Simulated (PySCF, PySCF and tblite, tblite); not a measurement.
# C₄H₁₁GaO: a scan of pyramidal angle

Aim: follow energy and NMR parameters of C₄H₁₁GaO (`C[O+]1CC[CH2][GaH2-]1`) along pyramidal angle.

Computed with tblite 0.8.0 (tight binding) and PySCF 2.14.0 (DFT, with response routines of our own); each step states its level. Atoms count from 0 throughout.

## 1. The molecule as given

17 atoms, charge 0, multiplicity 1; geometry from: force field or distance geometry start.

Bonds of the start (Å): C0–H6 1.11, C0–H7 1.12, C0–H8 1.11, C0–O1 1.42, C2–C3 1.55, C2–H10 1.11, C2–H9 1.12, C3–C4 1.52, C3–H11 1.13, C3–H12 1.10, C4–Ga5 1.94, C4–H13 1.12, C4–H14 1.11, Ga5–H15 1.61, Ga5–H16 1.62, O1–C2 1.41, O1–Ga5 1.84.

## 2. GFN2-xTB relaxation, start minimum

Job settings and geometry (Å):

```
{"job": {"xc": "GFN2-xTB", "basis": "xTB", "kind": "relax"}, "charge": 0, "multiplicity": 1}
C      2.085100    -0.427700    -0.292100
O      0.792900    -0.595700     0.283100
C     -0.159000    -0.856800    -0.719100
C     -1.583100    -0.511200    -0.222300
C     -1.589200     0.881700     0.389200
Ga     0.231000     0.970100     1.060400
H      2.387100    -1.350500    -0.823000
H      2.837300    -0.241200     0.509700
H      2.118300     0.422300    -1.011100
H      0.006700    -0.259400    -1.647700
H     -0.139300    -1.931700    -1.000200
H     -1.873000    -1.258400     0.570900
H     -2.323500    -0.585000    -1.033500
H     -1.730100     1.649600    -0.410800
H     -2.354800     0.991800     1.183800
H      1.017100     2.248100     0.481200
H      0.269700     0.866100     2.671700
```

The run is started by

```sh
> OMP_NUM_THREADS=1 python ens_run.py task.json out
```

The driver reads the study from task.json and runs its stages one after another.

Log:

```text
step      E/eV     max force
  0    -527.59171    3.271
  1    -527.84748    2.383
  2    -528.05876    1.061
  3    -528.13066    0.743
  4    -528.21293    0.734
  5    -528.25943    0.508
  6    -528.28715    0.454
  7    -528.30937    0.300
  8    -528.32696    0.269
  9    -528.33962    0.284
 10    -528.35200    0.290
 11    -528.36417    0.268
 12    -528.37365    0.213
 13    -528.38078    0.190
 14    -528.38654    0.174
 15    -528.39089    0.154
 16    -528.39408    0.127
 17    -528.39671    0.111
 18    -528.39955    0.119
 19    -528.40331    0.187
 20    -528.40806    0.202
 21    -528.41288    0.177
 22    -528.41735    0.171
 23    -528.42210    0.164
 24    -528.42713    0.181
 25    -528.43236    0.206
 26    -528.43711    0.165
 27    -528.44030    0.092
 28    -528.44204    0.083
 29    -528.44334    0.090
 30    -528.44486    0.101
 31    -528.44646    0.099
 32    -528.44782    0.075
 33    -528.44882    0.072
 34    -528.44965    0.057
 35    -528.45051    0.061
 36    -528.45142    0.072
 37    -528.45233    0.076
 38    -528.45318    0.064
 39    -528.45395    0.063
 40    -528.45466    0.061
 41    -528.45523    0.055
 42    -528.45562    0.052
 43    -528.45594    0.051
 44    -528.45630    0.054
 45    -528.45683    0.060
 46    -528.45742    0.060
 47    -528.45801    0.057
 48    -528.45852    0.055
 49    -528.45899    0.059
 50    -528.45951    0.058
 51    -528.46003    0.046
 52    -528.46049    0.045
 53    -528.46092    0.048
 54    -528.46140    0.055
 55    -528.46195    0.061
 56    -528.46249    0.068
 57    -528.46291    0.057
 58    -528.46319    0.059
 59    -528.46338    0.048
 60    -528.46363    0.035
 61    -528.46396    0.037
 62    -528.46420    0.034
 63    -528.46445    0.034
 64    -528.46465    0.032
 65    -528.46478    0.032
 66    -528.46489    0.029
 67    -528.46500    0.027
 68    -528.46514    0.027
 69    -528.46529    0.026
 70    -528.46543    0.026
 71    -528.46555    0.028
 72    -528.46566    0.021
 73    -528.46577    0.023
 74    -528.46592    0.031
 75    -528.46610    0.037
 76    -528.46629    0.036
 77    -528.46645    0.029
 78    -528.46655    0.027
 79    -528.46663    0.026
 80    -528.46674    0.034
 81    -528.46684    0.027
 82    -528.46691    0.016
 83    -528.46695    0.013
 84    -528.46698    0.018
 85    -528.46701    0.021
 86    -528.46705    0.016
 87    -528.46709    0.013
 88    -528.46711    0.010
 89    -528.46713    0.010
 90    -528.46714    0.009
 91    -528.46716    0.008
 92    -528.46717    0.006
 93    -528.46717    0.007
 94    -528.46719    0.008
 95    -528.46721    0.011
 96    -528.46723    0.013
 97    -528.46726    0.012
 98    -528.46729    0.011
 99    -528.46732    0.010
100    -528.46735    0.009
101    -528.46739    0.011
102    -528.46742    0.013
103    -528.46744    0.015
104    -528.46748    0.013
105    -528.46753    0.012
106    -528.46758    0.014
107    -528.46763    0.017
108    -528.46766    0.016
109    -528.46770    0.013
110    -528.46773    0.011
111    -528.46775    0.011
112    -528.46777    0.011
113    -528.46779    0.010
114    -528.46781    0.011
115    -528.46783    0.011
116    -528.46785    0.010
117    -528.46786    0.008
118    -528.46787    0.007
119    -528.46788    0.007
120    -528.46789    0.006
121    -528.46789    0.006
122    -528.46790    0.005
123    -528.46790    0.005
124    -528.46791    0.006
125    -528.46792    0.006
126    -528.46793    0.006
127    -528.46794    0.005
128    -528.46794    0.007
129    -528.46795    0.007
130    -528.46795    0.006
131    -528.46796    0.004
132    -528.46796    0.004
133    -528.46796    0.004
134    -528.46796    0.002
```

Relaxing gained 0.876 eV and moved the atoms by 0.34 Å on average (rms).

## 3. Relaxed scan, pyramidal angle

Job settings and geometry (Å):

```
{"job": {"xc": "GFN2-xTB", "basis": "xTB", "coordinate": [["t", [5, 0, 2, 1], 0.3333333333333333], ["t", [0, 2, 5, 1], 0.3333333333333333], ["t", [2, 5, 0, 1], 0.3333333333333333]], "kind": "drive"}, "charge": 0, "multiplicity": 1}
C      2.127626    -0.501889    -0.389252
O      0.804366    -0.253216     0.033124
C     -0.205967    -0.741862    -0.843164
C     -1.544824    -0.526245    -0.148351
C     -1.663818     0.928085     0.333543
Ga     0.074587     1.235048     1.344461
H      2.322777    -1.579397    -0.423562
H      2.781809    -0.033024     0.345640
H      2.315504    -0.066356    -1.375959
H     -0.165744    -0.193604    -1.793842
H     -0.029816    -1.808159    -1.040612
H     -1.587857    -1.194857     0.717227
H     -2.350208    -0.802170    -0.835673
H     -1.752760     1.589923    -0.539431
H     -2.598559     1.035155     0.894106
H      1.072977     2.394980     1.010154
H      0.392908     0.529618     2.701680
```

Log:

```text
point  coordinate     E/eV
  0    -12.600     -528.46793
  1     -8.900     -528.46671
  2     -4.600     -528.46300
  3     -0.200     -528.45697
  4      4.100     -528.44819
  5      8.400     -528.43638
  6     12.100     -528.42386
  7     15.800     -528.40878
```

The highest point is number 7, 1.4 kcal/mol above the first.

## 4. Relaxed scan, pyramidal angle

job is that of step 3.

Log:

```text
point  coordinate     E/eV
  0    -16.300     -528.46671
```

## 5. Shieldings, coordinate held at 15.8: PBE0/pcSseg-1

Job settings and geometry (Å):

```
{"job": {"kind": "nmr", "xc": "PBE0", "basis": "pcSseg-1", "every": 1, "pop": false}, "charge": 0, "multiplicity": 1}
C      2.110974    -0.487462    -0.372556
O      0.813763     0.057704    -0.257264
C     -0.216665    -0.667379    -0.930896
C     -1.515544    -0.508739    -0.143651
C     -1.672926     0.938197     0.349150
Ga     0.075073     1.204370     1.349873
H      2.137461    -1.526417    -0.030081
H      2.756228     0.119717     0.263546
H      2.461456    -0.433986    -1.409085
H     -0.320507    -0.259529    -1.945168
H      0.060149    -1.725576    -1.002827
H     -1.469438    -1.172390     0.727550
H     -2.351106    -0.830076    -0.772628
H     -1.783488     1.607415    -0.513967
H     -2.603888     1.010973     0.920273
H      1.065274     2.403654     1.207978
H      0.410228     0.275920     2.569546
```

Log:

```text
coarse grid: 60512 points
cycle   1  E = -2158.2312526919  dE = -5.229e-02  |g| = 1.037e+00  |ddm| = 3.556e+00
cycle   2  E = -2158.1463058986  dE =  8.495e-02  |g| = 1.254e+00  |ddm| = 1.180e+00
cycle   3  E = -2158.3355007900  dE = -1.892e-01  |g| = 1.339e-01  |ddm| = 7.746e-01
cycle   4  E = -2158.3382504975  dE = -2.750e-03  |g| = 6.463e-02  |ddm| = 1.138e-01
cycle   5  E = -2158.3388304503  dE = -5.800e-04  |g| = 7.491e-03  |ddm| = 4.237e-02
cycle   6  E = -2158.3388409891  dE = -1.054e-05  |g| = 2.231e-03  |ddm| = 8.469e-03
cycle   7  E = -2158.3388421151  dE = -1.126e-06  |g| = 6.188e-04  |ddm| = 2.273e-03
final grid: 128424 points
cycle   8  E = -2158.3388295810  dE = -4.821e-08  |g| = 7.675e-04  |ddm| = 2.444e-03
cycle   9  E = -2158.3388294684  dE =  1.126e-07  |g| = 1.044e-03  |ddm| = 1.464e-03
cycle  10  E = -2158.3388297168  dE = -2.484e-07  |g| = 5.157e-05  |ddm| = 8.435e-04
cycle  11  E = -2158.3388297173  dE = -5.016e-10  |g| = 1.980e-05  |ddm| = 5.544e-05
converged SCF energy = -2158.3388297173

GIAO shielding tensors (ppm)
atom      isotropic    diamagn.    paramagn.     s11        s22        s33       span
  0 C      124.567     243.351    -118.784     89.590     99.463    184.648     95.058
  1 O      327.827     402.288     -74.461    270.897    344.838    367.746     96.848
  2 C      108.343     246.198    -137.855     69.292     95.647    160.092     90.800
  3 C      154.201     249.982     -95.781    133.965    160.112    168.527     34.562
  4 C      173.869     251.254     -77.384    164.689    167.794    189.124     24.435
  5 Ga    1391.866    2638.102   -1246.236   1341.760   1395.193   1438.646     96.885
  6 H       28.390      29.261      -0.871     24.542     25.586     35.042     10.500
  7 H       27.640      28.899      -1.259     22.440     25.936     34.545     12.106
  8 H       28.072      28.374      -0.302     24.032     24.883     35.302     11.270
  9 H       27.851      30.985      -3.133     22.988     26.425     34.141     11.153
 10 H       28.261      31.380      -3.118     23.725     28.231     32.828      9.103
 11 H       29.362      31.808      -2.446     25.874     27.099     35.113      9.239
 12 H       29.584      30.087      -0.503     24.126     27.266     37.359     13.233
 13 H       30.898      31.224      -0.326     26.952     27.801     37.941     10.989
 14 H       30.647      29.932       0.715     25.965     27.297     38.678     12.713
 15 H       26.654      29.248      -2.594     20.078     22.734     37.151     17.073
 16 H       26.769      29.530      -2.761     20.537     23.002     36.767     16.230
```

Run time: 18 s. Hardware: 1 thread of Intel Xeon 6975P-C, shared host; peak memory 0.87 GiB.

This run: HOMO -7.12 eV, LUMO 0.50 eV; dipole 3.86 D.

## 6. Shieldings, coordinate held at -0.2: PBE0/pcSseg-1

Job settings and geometry (Å):

```
{"job": {"kind": "nmr", "xc": "PBE0", "basis": "pcSseg-1", "every": 1, "pop": false}, "charge": 0, "multiplicity": 1}
C      2.128326    -0.496606    -0.402123
O      0.809245    -0.109649    -0.086029
C     -0.209232    -0.713700    -0.878233
C     -1.533544    -0.518677    -0.147569
C     -1.668652     0.933567     0.337457
Ga     0.066875     1.226032     1.356796
H      2.257494    -1.576513    -0.276415
H      2.779552     0.032842     0.293192
H      2.383528    -0.215659    -1.429583
H     -0.230960    -0.234125    -1.866119
H      0.011649    -1.781238    -1.007549
H     -1.541214    -1.184126     0.722256
H     -2.352020    -0.813247    -0.811319
H     -1.765414     1.598887    -0.531383
H     -2.603964     1.027482     0.899330
H      1.058431     2.410770     1.118003
H      0.380683     0.425062     2.664475
```

Log:

```text
coarse grid: 60512 points
cycle   1  E = -2158.2332015089  dE = -5.087e-02  |g| = 1.037e+00  |ddm| = 3.556e+00
cycle   2  E = -2158.1495214027  dE =  8.368e-02  |g| = 1.251e+00  |ddm| = 1.174e+00
cycle   3  E = -2158.3374810094  dE = -1.880e-01  |g| = 1.311e-01  |ddm| = 7.676e-01
cycle   4  E = -2158.3401029641  dE = -2.622e-03  |g| = 6.384e-02  |ddm| = 1.117e-01
cycle   5  E = -2158.3406676863  dE = -5.647e-04  |g| = 7.335e-03  |ddm| = 4.164e-02
cycle   6  E = -2158.3406777532  dE = -1.007e-05  |g| = 2.155e-03  |ddm| = 8.280e-03
cycle   7  E = -2158.3406788011  dE = -1.048e-06  |g| = 6.171e-04  |ddm| = 2.224e-03
final grid: 128424 points
cycle   8  E = -2158.3406961512  dE = -4.079e-09  |g| = 7.640e-04  |ddm| = 1.882e-03
cycle   9  E = -2158.3406960370  dE =  1.141e-07  |g| = 1.038e-03  |ddm| = 1.459e-03
cycle  10  E = -2158.3406962877  dE = -2.507e-07  |g| = 4.669e-05  |ddm| = 8.450e-04
cycle  11  E = -2158.3406962881  dE = -4.147e-10  |g| = 1.627e-05  |ddm| = 4.882e-05
converged SCF energy = -2158.3406962881

GIAO shielding tensors (ppm)
atom      isotropic    diamagn.    paramagn.     s11        s22        s33       span
  0 C      125.610     242.959    -117.350     92.597     98.917    185.315     92.719
  1 O      324.860     403.342     -78.481    268.023    340.843    365.715     97.691
  2 C      108.368     246.838    -138.470     70.490     97.384    157.229     86.739
  3 C      154.109     249.288     -95.179    135.217    160.514    166.597     31.380
  4 C      173.501     251.117     -77.616    164.770    165.826    189.906     25.136
  5 Ga    1394.430    2637.878   -1243.448   1351.645   1388.521   1443.124     91.480
  6 H       28.248      28.818      -0.570     24.270     25.342     35.132     10.862
  7 H       27.607      28.873      -1.266     22.387     25.934     34.500     12.113
  8 H       28.206      28.585      -0.379     24.295     25.079     35.243     10.947
  9 H       28.121      31.416      -3.295     23.574     26.641     34.148     10.574
 10 H       28.147      31.246      -3.098     23.738     27.740     32.964      9.225
 11 H       29.451      31.603      -2.152     25.754     27.212     35.385      9.631
 12 H       29.538      29.935      -0.397     24.087     27.269     37.258     13.171
 13 H       30.866      31.195      -0.329     26.859     27.860     37.878     11.019
 14 H       30.601      29.846       0.755     25.950     27.317     38.537     12.587
 15 H       26.674      29.232      -2.557     20.159     22.846     37.018     16.859
 16 H       26.757      29.409      -2.652     20.360     22.898     37.013     16.653
```

Wall time 19 s (1 thread of Intel Xeon 6975P-C, shared host); peak memory 0.89 GiB.

In short: HOMO -7.10 eV, LUMO 0.53 eV; dipole 3.99 D.

## 7. Shieldings, coordinate held at -16.3: PBE0/pcSseg-1

Job settings and geometry (Å):

```
{"job": {"kind": "nmr", "xc": "PBE0", "basis": "pcSseg-1", "every": 1, "pop": false}, "charge": 0, "multiplicity": 1}
C      2.126250    -0.499952    -0.384239
O      0.803531    -0.299259     0.066042
C     -0.204221    -0.746891    -0.835081
C     -1.546804    -0.527338    -0.149916
C     -1.661242     0.928157     0.329583
Ga     0.078226     1.232651     1.339092
H      2.346771    -1.570716    -0.456116
H      2.781119    -0.038127     0.354340
H      2.287561    -0.029280    -1.359316
H     -0.146210    -0.173213    -1.769726
H     -0.041637    -1.809838    -1.060647
H     -1.597315    -1.196572     0.714670
H     -2.349022    -0.800266    -0.842261
H     -1.745814     1.588904    -0.544939
H     -2.596511     1.040768     0.888103
H      1.086644     2.375596     0.975996
H      0.391089     0.555944     2.711083
```

Log:

```text
coarse grid: 60512 points
cycle   1  E = -2158.2346963736  dE = -5.540e-02  |g| = 1.037e+00  |ddm| = 3.556e+00
cycle   2  E = -2158.1511168797  dE =  8.358e-02  |g| = 1.252e+00  |ddm| = 1.173e+00
cycle   3  E = -2158.3388575812  dE = -1.877e-01  |g| = 1.323e-01  |ddm| = 7.667e-01
cycle   4  E = -2158.3415047554  dE = -2.647e-03  |g| = 6.441e-02  |ddm| = 1.116e-01
cycle   5  E = -2158.3420820559  dE = -5.773e-04  |g| = 7.383e-03  |ddm| = 4.195e-02
cycle   6  E = -2158.3420923253  dE = -1.027e-05  |g| = 2.153e-03  |ddm| = 8.283e-03
cycle   7  E = -2158.3420933689  dE = -1.044e-06  |g| = 6.237e-04  |ddm| = 2.234e-03
final grid: 128424 points
cycle   8  E = -2158.3421185211  dE =  8.803e-09  |g| = 7.781e-04  |ddm| = 1.825e-03
cycle   9  E = -2158.3421184006  dE =  1.205e-07  |g| = 1.061e-03  |ddm| = 1.470e-03
cycle  10  E = -2158.3421186624  dE = -2.617e-07  |g| = 5.203e-05  |ddm| = 8.572e-04
cycle  11  E = -2158.3421186628  dE = -4.975e-10  |g| = 1.612e-05  |ddm| = 4.973e-05
converged SCF energy = -2158.3421186628

GIAO shielding tensors (ppm)
atom      isotropic    diamagn.    paramagn.     s11        s22        s33       span
  0 C      125.458     243.226    -117.767     93.660     97.669    185.046     91.386
  1 O      319.811     402.208     -82.397    269.542    332.149    357.741     88.198
  2 C      107.463     247.524    -140.061     70.633     97.599    154.157     83.524
  3 C      153.981     248.813     -94.832    136.064    160.800    165.078     29.015
  4 C      173.147     251.096     -77.949    162.954    165.213    191.274     28.319
  5 Ga    1391.805    2637.907   -1246.103   1345.992   1380.622   1448.800    102.809
  6 H       28.100      28.496      -0.396     23.996     25.178     35.126     11.130
  7 H       27.591      28.841      -1.250     22.439     25.835     34.499     12.060
  8 H       28.391      28.970      -0.579     24.579     25.469     35.124     10.546
  9 H       28.444      31.866      -3.422     24.141     27.131     34.059      9.917
 10 H       27.977      31.018      -3.041     23.598     27.292     33.041      9.443
 11 H       29.534      31.409      -1.875     25.812     27.231     35.559      9.747
 12 H       29.531      29.835      -0.304     24.049     27.291     37.253     13.204
 13 H       30.814      31.185      -0.371     26.861     27.840     37.739     10.878
 14 H       30.566      29.815       0.750     25.936     27.328     38.432     12.496
 15 H       26.670      29.299      -2.629     20.235     22.989     36.785     16.549
 16 H       26.734      29.382      -2.648     20.249     22.845     37.108     16.859
```

Run time: 18 s. Hardware: 1 thread of Intel Xeon 6975P-C, shared host; peak memory 0.89 GiB.

Key values: HOMO -7.13 eV, LUMO 0.50 eV; dipole 3.91 D.

## 8. Shieldings, coordinate held at 8.4: PBE0/pcSseg-1

Job settings and geometry (Å):

```
{"job": {"kind": "nmr", "xc": "PBE0", "basis": "pcSseg-1", "every": 1, "pop": false}, "charge": 0, "multiplicity": 1}
C      2.122930    -0.487773    -0.395661
O      0.811394    -0.016826    -0.174456
C     -0.212195    -0.691156    -0.903857
C     -1.525086    -0.511483    -0.146527
C     -1.669101     0.938361     0.342382
Ga     0.069301     1.213613     1.359282
H      2.202649    -1.554373    -0.161741
H      2.770095     0.081055     0.272375
H      2.425817    -0.316994    -1.434107
H     -0.275878    -0.257296    -1.910576
H      0.038148    -1.755541    -0.992436
H     -1.507843    -1.174905     0.725411
H     -2.352834    -0.817806    -0.793544
H     -1.769142     1.605939    -0.523532
H     -2.603864     1.023038     0.906027
H      1.064358     2.404294     1.173744
H      0.383673     0.348836     2.627462
```

Log:

```text
coarse grid: 60512 points
cycle   1  E = -2158.2322024526  dE = -5.048e-02  |g| = 1.037e+00  |ddm| = 3.556e+00
cycle   2  E = -2158.1479315094  dE =  8.427e-02  |g| = 1.252e+00  |ddm| = 1.176e+00
cycle   3  E = -2158.3365038802  dE = -1.886e-01  |g| = 1.322e-01  |ddm| = 7.706e-01
cycle   4  E = -2158.3391797290  dE = -2.676e-03  |g| = 6.413e-02  |ddm| = 1.126e-01
cycle   5  E = -2158.3397498003  dE = -5.701e-04  |g| = 7.396e-03  |ddm| = 4.190e-02
cycle   6  E = -2158.3397600462  dE = -1.025e-05  |g| = 2.185e-03  |ddm| = 8.356e-03
cycle   7  E = -2158.3397611239  dE = -1.078e-06  |g| = 6.174e-04  |ddm| = 2.241e-03
final grid: 128424 points
cycle   8  E = -2158.3397456045  dE = -3.382e-08  |g| = 7.777e-04  |ddm| = 2.281e-03
cycle   9  E = -2158.3397454873  dE =  1.172e-07  |g| = 1.064e-03  |ddm| = 1.475e-03
cycle  10  E = -2158.3397457429  dE = -2.556e-07  |g| = 5.326e-05  |ddm| = 8.494e-04
cycle  11  E = -2158.3397457434  dE = -5.225e-10  |g| = 1.916e-05  |ddm| = 5.544e-05
converged SCF energy = -2158.3397457434

GIAO shielding tensors (ppm)
atom      isotropic    diamagn.    paramagn.     s11        s22        s33       span
  0 C      125.158     243.108    -117.950     90.960     99.458    185.055     94.095
  1 O      326.376     403.039     -76.663    268.750    343.589    366.788     98.038
  2 C      108.486     246.488    -138.002     69.951     96.648    158.860     88.910
  3 C      154.115     249.665     -95.549    134.467    160.282    167.597     33.130
  4 C      173.710     251.175     -77.465    164.731    167.016    189.384     24.653
  5 Ga    1393.603    2637.963   -1244.360   1348.259   1392.426   1440.125     91.867
  6 H       28.324      29.025      -0.701     24.427     25.454     35.091     10.664
  7 H       27.614      28.891      -1.277     22.391     25.946     34.506     12.115
  8 H       28.130      28.464      -0.334     24.152     24.954     35.285     11.134
  9 H       27.973      31.184      -3.212     23.263     26.501     34.153     10.890
 10 H       28.218      31.335      -3.117     23.755     28.000     32.898      9.143
 11 H       29.403      31.716      -2.313     25.794     27.163     35.250      9.457
 12 H       29.546      30.010      -0.464     24.102     27.252     37.284     13.182
 13 H       30.891      31.220      -0.329     26.906     27.841     37.925     11.019
 14 H       30.629      29.892       0.737     25.961     27.311     38.615     12.654
 15 H       26.666      29.233      -2.567     20.112     22.807     37.079     16.967
 16 H       26.764      29.455      -2.691     20.452     22.915     36.925     16.473
```

Wall time 17 s (1 thread of Intel Xeon 6975P-C, shared host); peak memory 0.89 GiB.

Key values: HOMO -7.10 eV, LUMO 0.52 eV; dipole 3.95 D.

(Continued in part 2 of 4.)
